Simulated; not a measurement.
**Si2Ni: relaxing cell and atoms**

The task, for Si2Ni: 4 runs in a chain (relaxing cell and atoms).

Method: DFT r2SCAN, scalar-relativistic, plane waves, PAW.

## 1. The starting structure

Symmetry: Fm-3m, No. 225, cubic system. Conventional cell: a = 5.406 Å, b = 5.406 Å, c = 5.406 Å, α = 90.00°, β = 90.00°, γ = 90.00°. Around Ni (site symmetry m-3m) lie 8 Si at 2.34 Å. Si (site symmetry -43m) is surrounded by 4 Ni at 2.34 Å.

Structure file:

```cif
data_structure
_symmetry_space_group_name_H-M 'Fm-3m'
_symmetry_Int_Tables_number 225
_cell_length_a 5.4060
_cell_length_b 5.4060
_cell_length_c 5.4060
_cell_angle_alpha 90.000
_cell_angle_beta 90.000
_cell_angle_gamma 90.000
_cell_volume 157.99
loop_
_atom_site_label
_atom_site_type_symbol
_atom_site_symmetry_multiplicity
_atom_site_Wyckoff_symbol
_atom_site_fract_x
_atom_site_fract_y
_atom_site_fract_z
_atom_site_occupancy
Ni1 Ni 4 a 0.00000 0.00000 0.00000 1
Si1 Si 8 c 0.25000 0.75000 0.75000 1
```

## 2. Relaxing cell and atoms: Si2Ni, no spin

input.yaml reads:

```yaml
crystal:
  lattice:
    - [5.406, 0.0, 0.0]
    - [0.0, 5.406, 0.0]
    - [0.0, 0.0, 5.406]
  atoms:
    - { symbol: Ni, position: [0.0, 0.0, 0.0] }
    - { symbol: Ni, position: [0.0, 0.5, 0.5] }
    - { symbol: Ni, position: [0.5, 0.0, 0.5] }
    - { symbol: Ni, position: [0.5, 0.5, 0.0] }
    - { symbol: Si, position: [0.25, 0.25, 0.25] }
    - { symbol: Si, position: [0.75, 0.75, 0.75] }
    - { symbol: Si, position: [0.25, 0.75, 0.75] }
    - { symbol: Si, position: [0.75, 0.25, 0.25] }
    - { symbol: Si, position: [0.75, 0.25, 0.75] }
    - { symbol: Si, position: [0.25, 0.75, 0.25] }
    - { symbol: Si, position: [0.75, 0.75, 0.25] }
    - { symbol: Si, position: [0.25, 0.25, 0.75] }
scf:
  occupations: { method: methfessel_paxton, width: 0.1 }
output:
  forces: true
  stress: true
  eigenvalues: true
  write_density: true
  write_potential: true
  elf: true
  volumetric_format: npy
kpoints:
  mp_grid: { grid: [10, 10, 10] }
hamiltonian:
  xc: r2scan
relax:
  f_tol: 0.005
  adjacent_minimum: "off"
  cell: { stress_tol: 0.03, fix: [shape] }
```

Started as:

```console
> dft run input.yaml --threads 4 --pin off --max-ram 10240MiB --backend cpu --events-out ev --progress --plain --runs-dir out
```

Output:

```text
Warning: RAYON_NUM_THREADS=4 ignored (pool sized by the plan → 4); use --threads N
Engine: dft, aarch64-unknown-linux-gnu
Pseudopotentials: kind: paw
Pseudopotential: Ni, paw, valence charge 18, recommended cutoff 500 eV (meta_gga), Ni.paw
Pseudopotential: Si, paw, valence charge 4, recommended cutoff 500 eV (meta_gga), Si.paw
Functional definition: r2SCAN
  parameter k0 = 0.174
  parameter k1 = 0.065
  parameter a1 = 4.9479
  exchange = r2scan_x(k0 = k0, k1 = k1, a1 = a1)
  correlation = r2scan_c
Crystal: 12 atoms, lattice volume = 157.989 Å³
Basis set: ecut = 500 eV, 3959 PW (Γ), exchange–correlation on 160×160×160 points (64 copies of the dense FFT grid, shifted against one another)
Bands: 64, of which v1, the nominal top of the filled ones, is band 52 counted from 1 (51 counted from 0)
Symmetry: 192 space group operations
Space group: Fm-3m (ITA 225), of the structure as read, at distance tolerance 5.4e-5 Å
k-points: 56 of 1000
Non-local potential: Ni, projectors of the file, l = 0: 3, l = 1: 2, l = 2: 3, l = 3: 1
Non-local potential: Si, projectors of the file, l = 0: 2, l = 1: 2, l = 2: 2
PAW form: soft (Blöchl's): semilocal exchange-correlation on the pseudo side does not see the compensation charge
PAW frozen core: Ni, regenerated for the run's functional (the file was generated under x = pbe(κ = 0.804, μ = 0.2195149727645171), c = pbe(β = 0.06672455060314922))
PAW frozen core: Si, regenerated for the run's functional (the file was generated under x = pbe(κ = 0.804, μ = 0.2195149727645171), c = pbe(β = 0.06672455060314922))
PAW one-centre angular grid: Ni, 590 points (default); XC on 160 Gauss nodes
PAW one-centre angular grid: Si, 302 points (default); XC on 160 Gauss nodes
Initial density: superposition of atomic densities (neutral atoms: chi_scale 0, normalization atom), corrected by the library's trained network
Initial wavefunctions: pseudopotential atomic-orbital guess
Functional: x = r2scan, c = r2scan; τ floored in thin density (d = 2e-4 eV/Å³)
SCF iter   1: F=—  HF=-28497.625698 eV  |F-HF|=—  |Δ(HF+E_count)|=         —  Δρ=1.56e-2  dr2=3.99e-1  dr2_τ=2.76e-1  ethr=1.77e-3  ⟨swp⟩=8.1  Hψ=15507  notcnv=0  defer=4
preconditioner: auto → Kerker (q_TF=auto, 2.545 Å⁻¹)  [metal: Δε(μ)=0.003 eV  Ē_g=7.949 eV  σ=0.100 eV  W_gap=0.02  n_scr=32 (ndim 8)  ℏωp=25.1 eV  f_vac=0.000  D(μ)=4.47/eV (n_scr^D=26)]
SCF iter   2: F=—  HF=-28497.952172 eV  |F-HF|=—  |Δ(HF+E_count)|=   3.26e-1  S|Δr|=    0.00e0  Δρ=1.92e-2  dr2=3.15e-1  dr2_τ=2.23e-3  ethr=3.84e-4  ⟨swp⟩=2.2  Hψ=6621  notcnv=0  defer=247
SCF iter   3: F=—  HF=-28497.908538 eV  |F-HF|=—  |Δ(HF+E_count)|=   4.36e-2  S|Δr|=    0.00e0  Δρ=4.29e-3  dr2=3.71e-2  dr2_τ=1.36e-4  ethr=3.03e-4  ⟨swp⟩=2.0  Hψ=5089  notcnv=0  defer=247
SCF iter   4: F=—  HF=-28497.903285 eV  |F-HF|=—  |Δ(HF+E_count)|=   5.25e-3  S|Δr|=    0.00e0  Δρ=1.99e-3  dr2=4.05e-3  dr2_τ=3.68e-5  ethr=3.57e-5  ⟨swp⟩=2.5  Hψ=5742  notcnv=0  defer=247
SCF iter   5: F=—  HF=-28497.903497 eV  |F-HF|=—  |Δ(HF+E_count)|=   2.12e-4  S|Δr|=    0.00e0  Δρ=1.56e-3  dr2=2.61e-3  dr2_τ=4.31e-5  ethr=3.89e-6  ⟨swp⟩=2.3  Hψ=5951  notcnv=0  defer=247
SCF iter   6: F=—  HF=-28497.903277 eV  |F-HF|=—  |Δ(HF+E_count)|=   2.21e-4  S|Δr|=    0.00e0  Δρ=3.63e-4  dr2=1.26e-4  dr2_τ=8.16e-7  ethr=2.51e-6  ⟨swp⟩=2.0  Hψ=4422  notcnv=0  defer=247
SCF iter   7: F=—  HF=-28497.903300 eV  |F-HF|=—  |Δ(HF+E_count)|=   2.37e-5  S|Δr|=    0.00e0  Δρ=7.37e-5  dr2=1.21e-5  dr2_τ=8.22e-8  ethr=1.22e-7  ⟨swp⟩=2.3  Hψ=5083  notcnv=0  defer=247
SCF iter   8: F=—  HF=-28497.903303 eV  |F-HF|=—  |Δ(HF+E_count)|=   2.96e-6  S|Δr|=    0.00e0  Δρ=4.51e-5  dr2=2.80e-6  dr2_τ=1.49e-8  ethr=1.16e-8  ⟨swp⟩=2.6  Hψ=6272  notcnv=0  defer=247
SCF iter   9: F=-28497.903303 eV  HF=-28497.903303 eV  |F-HF|=4.61e-9  |Δ(HF+E_count)|=   2.38e-7  S|Δr|=    0.00e0  Δρ=4.13e-6  dr2=1.64e-8  dr2_τ=2.29e-10  ethr=9.62e-11  ⟨swp⟩=15.6  Hψ=29378  notcnv=0
SCF 1 converged in 9 iterations: F = -28497.903303 eV  dr2 = 1.64e-8
relax step   1: F+E_penalty+E_count = -28497.90330296 eV  Δ(F+E_penalty+E_count) = +0.000e0 eV  max|allowed force component| = 9.396e-18 eV/Å  Δτ_max = 0.0000 Å  P = -1.806 GPa  Ω = 157.989 Å³  fix = [alpha, beta, gamma, b/a, c/a]  (9 SCF iters, dr2 threshold 1.00e-7 eV, accepted)
[... 14 lines left out ...]
relax step   2: F+E_penalty+E_count = -28497.91193187 eV  Δ(F+E_penalty+E_count) = -8.629e-3 eV  max|allowed force component| = 1.821e-17 eV/Å  Δτ_max = 0.0000 Å  P = -0.771 GPa  Ω = 156.968 Å³  energy of the carried Pulay correction = +3.917e-4 eV  fix = [alpha, beta, gamma, b/a, c/a]  (7 SCF iters, dr2 threshold 1.20e-6 eV, accepted)
[... 11 lines left out ...]
relax step   3: F+E_penalty+E_count = -28497.91401354 eV  Δ(F+E_penalty+E_count) = -2.082e-3 eV  max|allowed force component| = 2.595e-17 eV/Å  Δτ_max = 0.0000 Å  P = +0.011 GPa  Ω = 156.216 Å³  energy of the carried Pulay correction = +6.815e-4 eV  fix = [alpha, beta, gamma, b/a, c/a]  (7 SCF iters, dr2 threshold 1.20e-6 eV, accepted)
[... 12 lines left out ...]
relax step   4: F+E_penalty+E_count = -28497.91335294 eV  Δ(F+E_penalty+E_count) = +6.606e-4 eV  max|allowed force component| = 3.373e-17 eV/Å  Δτ_max = 0.0000 Å  P = +0.008 GPa  Ω = 156.216 Å³  fix = [alpha, beta, gamma, b/a, c/a]  stress off target by 7.92e-3 GPa on what of the cell is left free  SCF on the basis re-selected at this cell (its energy is not comparable with the rows above)  (7 SCF iters)
basis re-selected at this cell: Δ(F+E_penalty+E_count) = +6.606e-4 eV, ΔP = -0.003 GPa vs the last step (what re-selecting the basis moved, of the pressure what is left beyond the Pulay correction that the steps carried, after the strain that the cell walked since its last selection, with what the two solves' SCF thresholds leave and, on support functions, any second-order correction that the steps lacked; it is no measure of the basis error at this ecutwfc). This SCF's stress stands 7.92e-3 GPa from its target on what of the cell is left free (relax.cell.stress_tol is 3.00e-2 GPa) and its largest allowed force component is 3.37e-17 eV/Å (relax.f_tol is 5.00e-3 eV/Å): within both
SCF converged after 7 iterations
Stability not checked: this state was not tested for a lower state beside it, because cold or Methfessel-Paxton smearing, or corrected tetrahedra, fill the levels in a way that the test cannot read (fill_not_monotonic; see scf.lower_state_search)
Free energy (F): -28497.913353 eV
Harris-Foulkes:  -28497.913353 eV  (|F-HF|=3.64e-12)
Internal energy: -28497.911598 eV  (E = F + TS)
E sigma→0 (E₀):  -28497.912914 eV
Entropy (-TS):   -0.001755 eV (-0.146 meV/atom)
Fermi energy:    13.570659 eV
--- Per-component energies (eV) ---
  E_band       = -1467.338035
  E_kinetic    = 1484.595722
  E_local      = -19589.241294  (includes V_loc(G=0)·N_el)
  E_nonlocal   = 2724.837500
  E_hartree    = 8493.066090
  E_xc         = -744.937815
  E_vxc        = -896.470472  (∫ρ·V_xc dr)
  E_paw        = -10714.895996  (= ΣΔE_a)
  E_vpaw       = -2231.461494  (= ΣTr[D̂ρ^β])
  E_aug_tail   = 0.001092  (compensation charges beyond the density's cutoff)
  E_vtau       = 54.269082  (kinetic-family band-sum trace: ∫τ·v_τ [+ j·A + Jᵃ·Aᵃ] dr)
  E_ewald      = -10149.525158
  E_core_change = -1.811738  (= ΣΔE_core)
  E_smearing   = -0.001755  (= −TS)
  E_closure    = 0.000000  (closes the sum)
  Σ components = -28497.913353   (vs F -28497.913353, Δ=0.00e0)
--- Forces (eV/Å), atoms counted from 1 ---
  atom   1  Ni     0.00000000     0.00000000     0.00000000
  atom   2  Ni     0.00000000    -0.00000000     0.00000000
  atom   3  Ni    -0.00000000     0.00000000     0.00000000
  atom   4  Ni    -0.00000000     0.00000000    -0.00000000
  atom   5  Si    -0.00000000    -0.00000000     0.00000000
  atom   6  Si     0.00000000     0.00000000    -0.00000000
  atom   7  Si    -0.00000000    -0.00000000     0.00000000
  atom   8  Si     0.00000000     0.00000000    -0.00000000
  atom   9  Si    -0.00000000    -0.00000000     0.00000000
  atom  10  Si     0.00000000     0.00000000    -0.00000000
  atom  11  Si    -0.00000000    -0.00000000     0.00000000
  atom  12  Si     0.00000000     0.00000000    -0.00000000
  max |Σ_I F_I| component: 1.16e-17 eV/Å
--- Stress (GPa, compression-positive) ---
        0.007916       0.000000       0.000000
       -0.000000       0.007916       0.000000
       -0.000000       0.000000       0.007916
  P = ⅓ Tr σ = 0.0079 GPa (0.079 kbar)
--- Band table (eV; the first three rows and the last of 56) ---
  k-point 0: bands = ["-94.9470", "-94.9470", "-94.9470", "-94.9470", "-53.8640", "-53.8640", "-53.8640", "-53.8632", "-53.8632", "-53.8632", "-53.8632", "-53.8632", "-53.8632", "-53.8628", "-53.8628", "-53.8628", "-1.2612", "3.0244", "3.0244", "3.0244", "4.8437", "4.8437", "4.8437", "5.7866", "5.7866", "5.7866", "7.9042", "7.9042", "7.9042", "8.5399", "8.5399", "8.5399", "8.5399", "8.5399", "8.5399", "9.6630", "9.6630", "9.6630", "9.6630", "9.6630", "9.6630", "9.6682", "9.6682", "9.7524", "9.7524", "9.7524", "10.1071", "10.1071", "10.1071", "13.1489", "13.1489", "13.1489", "13.6263", "14.9845", "14.9845", "14.9845", "15.2612", "15.2612", "15.2612", "15.7376", "15.7376", "15.7376", "18.5921", "18.5921"]
[... 3 lines left out ...]
--- Relaxed structure (3 steps of the walk, 3 accepted, 1 SCFs on fresh bases) ---
  F+E_penalty+E_count = -28497.91335294 eV   max|allowed force component| = 3.373e-17 eV/Å   (the final SCF, on the basis selected at the relaxed cell)
  cell:  # Å, volume = 156.2155 Å³
    - [5.3856907359546025, -6.050045337526124e-99, -3.6845544358328744e-98]
    - [-6.050045337526124e-99, 5.3856907359546025, 0.0]
    - [-3.6845544358328744e-98, 0.0, 5.3856907359546025]
  atoms:
    - { symbol: Ni, position: [2.6866233364458914e-36, -5.438551914604131e-35, 5.118582202516558e-36] }
    - { symbol: Ni, position: [1.5767966315629912e-35, 0.5, 0.5] }
    - { symbol: Ni, position: [0.5, 2.54941709608909e-35, 0.5] }
    - { symbol: Ni, position: [0.5, 0.5, -2.8015809772977484e-36] }
    - { symbol: Si, position: [0.25, 0.25, 0.25] }
    - { symbol: Si, position: [0.7500000000000001, 0.7500000000000001, 0.7500000000000001] }
    - { symbol: Si, position: [0.25, 0.7500000000000001, 0.7500000000000001] }
    - { symbol: Si, position: [0.7500000000000001, 0.25, 0.25] }
    - { symbol: Si, position: [0.7500000000000001, 0.25, 0.7500000000000001] }
    - { symbol: Si, position: [0.25, 0.7500000000000001, 0.25] }
    - { symbol: Si, position: [0.7500000000000001, 0.7500000000000001, 0.25] }
    - { symbol: Si, position: [0.25, 0.25, 0.7500000000000001] }
```

Wall time 3.7 min (4 threads of Arm Neoverse N1, shared host); peak memory 1.2 GiB.

Relaxation path:

| step | energy from step 1 (eV/cell) | largest force component (eV/Å) | pressure (GPa) | volume (Å³) |
| --- | --- | --- | --- | --- |
| 1 | 0.0000 | 0.0000 | -1.81 | 157.99 |
| 2 | -0.0086 | 0.0000 | -0.77 | 156.97 |
| 3 | -0.0107 | 0.0000 | 0.01 | 156.22 |
| 4 | -0.0101 | 0.0000 | 0.01 | 156.22 |

Step 1 is the start. Step 4 repeats the geometry before it on a plane-wave basis chosen anew for that cell, so its energy need not be comparable with the rows above.

|  | before | after | change |
| --- | --- | --- | --- |
| a (Å) | 5.406 | 5.386 | -0.4 % |
| b (Å) | 5.406 | 5.386 | -0.4 % |
| c (Å) | 5.406 | 5.386 | -0.4 % |
| volume (Å³/atom) | 13.17 | 13.02 | -1.1 % |
| shortest distance (Å) | 2.341 | 2.332 | -0.4 % |
| space group (0.01 Å) | Fm-3m | Fm-3m | same |

Forces and stress were held to the start's 192 operations: a distortion of lower symmetry was not tested.

Density in a lattice plane of the grid's cell (edges 5.39 and 5.39 Å, at 0.250 of the third edge), which holds Si.

Ten even steps from ' ' (0.05 e/Å³) to '@' (0.39 e/Å³):
```
==++++**##%%@@%%##**++++==++++**##%%@@%%##**++++
++++##%%@@@@@@@@@@%%##**++**##%%@@@@@@@@@@%%##++
**##%%@@@@######@@@@%%##**##%%@@@@######@@@@%%##
##%%@@@@**--::--**@@@@%%##%%@@@@**--::--**@@@@%%
%%%%@@@@++..  ..++@@@@%%%%%%@@@@++..  ..++@@@@%%
##%%@@@@**--..--**@@@@%%##%%@@@@**--..--**@@@@%%
**##%%@@@@##**##@@@@%%##**##%%@@@@##**##@@@@%%##
++++##%%@@@@@@@@@@%%##**++**##%%@@@@@@@@@@%%##++
==++++**##%%@@%%##**++++==++++**##%%@@%%##**++++
====++**##%%%%%%##**++======++**##%%%%%%##**++==
==++++**##%%@@%%##**++++==++++**##%%@@%%##**++++
++++##%%@@@@@@@@@@%%##**++**##%%@@@@@@@@@@%%##++
**##%%@@@@##**##@@@@%%##**##%%@@@@##**##@@@@%%##
##%%@@@@**--..--**@@@@%%##%%@@@@**--..--**@@@@%%
%%%%@@@@++..  ..++@@@@%%%%%%@@@@++..  ..++@@@@%%
##%%@@@@**--::--**@@@@%%##%%@@@@**--::--**@@@@%%
**##%%@@@@######@@@@%%##**##%%@@@@######@@@@%%##
++++##%%@@@@@@@@@@%%##**++**##%%@@@@@@@@@@%%##++
==++++**##%%@@%%##**++++==++++**##%%@@%%##**++++
====++**####%%####**++======++**####%%####**++==
```
Columns run along the first of these edges and rows up along the second, over one cell in 24 and 20 even steps from the bottom left corner. Atoms in the plane (fractional): Si at (0.25, 0.25), Si at (0.75, 0.25), Si at (0.75, 0.75), Si at (0.25, 0.75).

ELF in the same plane.

Ten even steps from '0' (0.23) to '9' (0.68):
```
124689998642124689998642
347899899875457899899874
679863236997679963236897
899720102799899720102799
999611510699999601511699
899720001799899710002799
679863236897679863236897
457899899875457899899875
124689998642124689998642
013578987531013578987531
124689998642124689998642
457899899875457899899875
679863236897679863236897
899720001799899710002799
999611510699999601511699
899720102799899720102799
679863236997679963236897
347899899875457899899874
124689998642124689998642
013578987531013578987531
```
Columns run along the first of these edges and rows up along the second, over one cell in 24 and 20 even steps from the bottom left corner. Atoms in the plane (fractional): Si at (0.25, 0.25), Si at (0.75, 0.25), Si at (0.75, 0.75), Si at (0.25, 0.75).

Both are smooth fields of the valence electrons: close to the nuclei they are not physical.

Outside the cores ELF peaks at 0.77 on the Si–Ni line, 0.8 Å from Si.

(Part 1 of 4 ends here.)
